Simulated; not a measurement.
**C4H4BrN: geometry optimisation**

Program: an electronic-structure code. Level of theory: RKS PBE0-D4/def2-SVP. These are calculated values, not measurements.

### Step 1. The starting structure

SMILES `Brc1ccc[nH]1`, 10 atoms, charge 0, spin multiplicity 1.

Atoms are counted from 1 here; the program's logs count them from 0.

Bond lengths: Br1–C2 1.876 Å, C2–C3 1.390 Å, C2–N6 1.376 Å, C3–C4 1.429 Å, C3–H7 1.094 Å, C4–C5 1.390 Å, C4–H8 1.096 Å, C5–N6 1.379 Å, C5–H9 1.095 Å, N6–H10 1.019 Å. Angles: Br1–C2–C3 130.4°, Br1–C2–N6 120.8°, C3–C2–N6 108.8°, C2–C3–C4 106.4°, C2–C3–H7 125.7°, C4–C3–H7 127.9°, C3–C4–C5 107.8°, C3–C4–H8 126.4°, C5–C4–H8 125.8°, C4–C5–N6 107.7°, C4–C5–H9 131.3°, N6–C5–H9 120.9°, C2–N6–C5 109.3°, C2–N6–H10 124.6°, C5–N6–H10 126.1°.

Geometry (Å):

```xyz
10
charge 0, multiplicity 1
Br    1.6071    0.3286   -2.4743
C     0.6105    0.0400   -0.9111
C     0.3461   -1.1327   -0.2143
C    -0.4651   -0.7631    0.9026
C    -0.6648    0.6112    0.8475
N    -0.0028    1.0875   -0.2642
H     0.7003   -2.1318   -0.4865
H    -0.8620   -1.4381    1.6690
H    -1.2209    1.2882    1.5042
H     0.0348    2.0589   -0.5698
```

### Step 2. Relaxation

input.yaml

```yaml
crystal:
  periodic: [false, false, false]
  atoms:
    - { symbol: Br, position_ang: [1.607108, 0.328623, -2.474343] }
    - { symbol: C, position_ang: [0.610538, 0.040007, -0.91114] }
    - { symbol: C, position_ang: [0.346097, -1.132706, -0.214321] }
    - { symbol: C, position_ang: [-0.465117, -0.763053, 0.902586] }
    - { symbol: C, position_ang: [-0.66481, 0.61122, 0.847527] }
    - { symbol: "N", position_ang: [-0.002832, 1.087522, -0.264216] }
    - { symbol: H, position_ang: [0.700322, -2.131756, -0.48652] }
    - { symbol: H, position_ang: [-0.861994, -1.438088, 1.669041] }
    - { symbol: H, position_ang: [-1.220874, 1.288172, 1.504248] }
    - { symbol: H, position_ang: [0.034762, 2.058859, -0.569762] }
basis:
  gaussian: { orbitals: def2-SVP }
hamiltonian:
  xc: pbe0
  dispersion: d4
output:
  forces: true
relax:
  f_tol: 0.003
  max_steps: 120
```

Command:

```sh
$ dft run input.yaml --threads 1 --pin off --max-ram 2560MiB --backend cpu --events-out ev --progress --plain --runs-dir out
```

Q: Estimate wall time and peak memory on 1 thread of Arm Neoverse V1, shared host.

About 48 s, with a peak of 0.32 GiB.
